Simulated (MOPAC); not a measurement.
**SiH2SClO2 (SMILES O[Si](O)([S])Cl) at PM7-**

What is the vertical ionisation energy of SiH2SClO2 at PM7-? 

The results are computed with MOPAC 23.2.5.

15 further runs of the same task are left out: 1 that didn't finish, 14 set aside as unsound or not needed.

### 1 The system as given

The species is SiH2SClO2 (7 atoms), meant as a doublet with charge 0. SMILES: `O[Si](O)([S])Cl`. Geometry: optimised at PM7-. This is one conformer, not always the lowest.

Bond lengths: O1–Si2 1.580 Å, Si2–O3 1.571 Å, Si2–S4 2.088 Å, Si2–Cl5 2.031 Å, O1–H6 0.958 Å, O3–H7 0.971 Å. Angles: O1–Si2–O3 107.5°, O1–Si2–S4 114.9°, O1–Si2–Cl5 108.8°, O3–Si2–S4 108.7°, O3–Si2–Cl5 110.8°, S4–Si2–Cl5 106.1°, Si2–O1–H6 132.6°, Si2–O3–H7 128.3°.

### 2 The harmonic vibrations at PM7-

run.mop

```
PM7- THERMO(298,398,100) DOUBLET FORCE AUX(PRECISION=6) T=10M THREADS=1
frequencies of ClH2O2SSi

O     -0.728422 +1     0.432456 +1     1.015948 +1
Si     0.011197 +1    -0.007060 +1    -0.308729 +1
O      0.940615 +1    -1.221671 +1     0.049511 +1
S     -1.250474 +1    -0.567860 +1    -1.874941 +1
Cl     1.105240 +1     1.558818 +1    -0.999499 +1
H     -1.346421 +1     1.138440 +1     1.210066 +1
H      1.478180 +1    -1.352854 +1     0.847179 +1
```

Command:

```sh
$ mopac run.mop
```

run.out:

```text
MOPAC v23.2.5
PM7- CALCULATION RESULTS
[...]
           Empirical Formula: H2 O2 Si S Cl  =     7 atoms
      MOLECULAR POINT GROUP   :   C1
[...]
 DIPOLE           X         Y         Z       TOTAL
 POINT-CHG.    -0.986    -0.716     0.448     1.298
 HYBRID        -0.852     0.904    -0.387     1.301
 SUM           -1.839     0.188     0.061     1.849
          GRADIENT NORM =   0.03669
[...]
          ZERO POINT ENERGY      16.516 KCAL/MOL
[...]
 FREQUENCY           130.83         Si2 -- O 3         +24.3% (135.8%)     57.4%
[...]
 FREQUENCY           155.47         Si2 -- O 3         +59.8% (150.0%)      0.1%
[...]
 FREQUENCY           958.30         O 3 -- H 7         +28.8% ( 61.1%)     34.6%
[...]
 FREQUENCY          1005.53         Si2 -- O 3         +23.6% ( 56.8%)     97.0%
[...]
 FREQUENCY          2712.30         O 3 -- H 7         +72.9% ( 85.6%)     98.4%
[...]
 FREQUENCY          2721.21         O 1 -- H 6         +73.0% ( 85.5%)     98.6%
[...]
   TEMP. (K)   PARTITION FUNCTION   H.O.F.    ENTHALPY  HEAT CAPACITY ENTROPY
                                   KCAL/MOL   CAL/MOLE    CAL/K/MOL  CAL/K/MOL
 298.00  VIB.     0.2913D+02                  2737.6050    17.1500    15.8872
         ROT.     0.2689D+06                   888.2803     2.9808    27.8248
         INT.     0.7833D+07                  3625.8853    20.1309    43.7121
         TRA.     0.1427D+28                  1480.4672     4.9680    40.4889
         TOT.                     -169.867    5106.3525    25.0989    84.2010
 298.00  VIB.     0.2913D+02                  2737.6050    17.1500    15.8872
         ROT.     0.2689D+06                   888.2803     2.9808    27.8248
[...]
           FORCE CONSTANT IN CARTESIAN COORDINATES (Millidynes/A)
    ATOM   CHEMICAL       X               Y               Z
   NUMBER   SYMBOL  FORCE CONSTANT  FORCE CONSTANT  FORCE CONSTANT
      1       O        6.218703        2.458400        0.291467
      2      Si        5.992668        6.117827        3.710807
      3       O        1.475028        6.408707        1.201604
      4       S        0.602004        0.727202        1.610300
      5      Cl        0.507948        0.827233        2.135072
      6       H        2.608910        1.989554        0.026146
      7       H        0.603489        3.108706        0.925231
[...]
 * JOB ENDED NORMALLY *
[...]
```

Run time: 0.8 s. Hardware: 1 thread of AMD EPYC 9R45 (Zen 5), shared host.

### 3 The singlet cation: a single-point energy at PM7-

clh2o2ssi.mop

```
PM7- DISP CHARGE=1 1SCF AUX(PRECISION=6) THREADS=1
job ClH2O2SSi

O -0.728422 1 0.432456 1 1.015948 1
Si 0.011197 1 -0.007060 1 -0.308729 1
O 0.940615 1 -1.221671 1 0.049511 1
S -1.250474 1 -0.567860 1 -1.874941 1
Cl 1.105240 1 1.558818 1 -0.999499 1
H -1.346421 1 1.138440 1 1.210066 1
H 1.478180 1 -1.352854 1 0.847179 1
```

Command:

```sh
$ mopac clh2o2ssi.mop
```

clh2o2ssi.out (excerpt; [...] marks lines left out):

```text
MOPAC v23.2.5
PM7- CALCULATION RESULTS
[...]
           Empirical Formula: H2 O2 Si S Cl  =     7 atoms
      MOLECULAR POINT GROUP   :   C1
[...]
     SCF FIELD WAS ACHIEVED
[...]
                              SUM =         56.21217 KCAL/MOL = FINAL HEAT OF FORMATION
          TOTAL ENERGY            =      -1156.49278 EV
          ELECTRONIC ENERGY       =      -3199.21374 EV
          CORE-CORE REPULSION     =       2042.72096 EV
          COSMO AREA              =        129.79 SQUARE ANGSTROMS
          COSMO VOLUME            =        120.65 CUBIC ANGSTROMS
          IONIZATION POTENTIAL    =         15.513359 EV
          HOMO LUMO ENERGIES (EV) =        -15.513 -9.527
          NO. OF FILLED LEVELS    =         15
          MOLECULAR WEIGHT        =        129.6131         POINT GROUP:  C1
[...]
                             CARTESIAN COORDINATES
   1    O       -0.728422000     0.432456000     1.015948000
   2   Si        0.011197000    -0.007060000    -0.308729000
   3    O        0.940615000    -1.221671000     0.049511000
   4    S       -1.250474000    -0.567860000    -1.874941000
   5   Cl        1.105240000     1.558818000    -0.999499000
   6    H       -1.346421000     1.138440000     1.210066000
   7    H        1.478180000    -1.352854000     0.847179000
           Empirical Formula: H2 O2 Si S Cl  =     7 atoms
      MOLECULAR POINT GROUP   :   C1
[...]
              NET ATOMIC CHARGES AND DIPOLE CONTRIBUTIONS
  ATOM NO.   TYPE          CHARGE      No. of ELECS.   s-Pop       p-Pop       d-Pop
    1          O          -0.587935        6.5879     1.67957     4.90837
    2         Si           0.513749        3.4863     0.71504     2.37556     0.39565
    3          O          -0.586525        6.5865     1.68603     4.90050
    4          S           0.798033        5.2020     1.91653     3.23822     0.04722
    5         Cl           0.013890        6.9861     1.98080     5.00094     0.00437
    6          H           0.414207        0.5858     0.58579
    7          H           0.434581        0.5654     0.56542
 DIPOLE           X         Y         Z       TOTAL
 POINT-CHG.    -4.987    -1.319    -3.695     6.345
 HYBRID         0.273    -0.345     1.287     1.360
 SUM           -4.714    -1.664    -2.408     5.548
[...]
 * JOB ENDED NORMALLY *
[...]
```

It took 0.08 s on 1 thread of AMD EPYC 9R45 (Zen 5), shared host.

### 4 Outcome

At PM7-:

```
                                          quantity            value
                    run 2, PM7-: heat of formation  -169.9 kcal/mol
           run 2, PM7-: lowest harmonic wavenumber         131 cm⁻¹
          run 2, PM7-: highest harmonic wavenumber        2721 cm⁻¹
                    run 2, PM7-: zero-point energy      69.1 kJ/mol
                      singlet cation: total energy     -42.50033 Eh
                       singlet cation: HOMO energy        -15.51 eV
                       singlet cation: LUMO energy         -9.53 eV
                     singlet cation: HOMO–LUMO gap          5.99 eV
                 singlet cation: heat of formation    56.2 kcal/mol
vertical ionisation energy (to the singlet cation)         9.804 eV
```

In words: The vertical ionisation energy comes to 9.80 eV (226 kcal/mol). Only the singlet of the ionised species was computed; a triplet could lie lower. All 15 modes (run 2, PM7-) are real, so the shape is a minimum at this level.
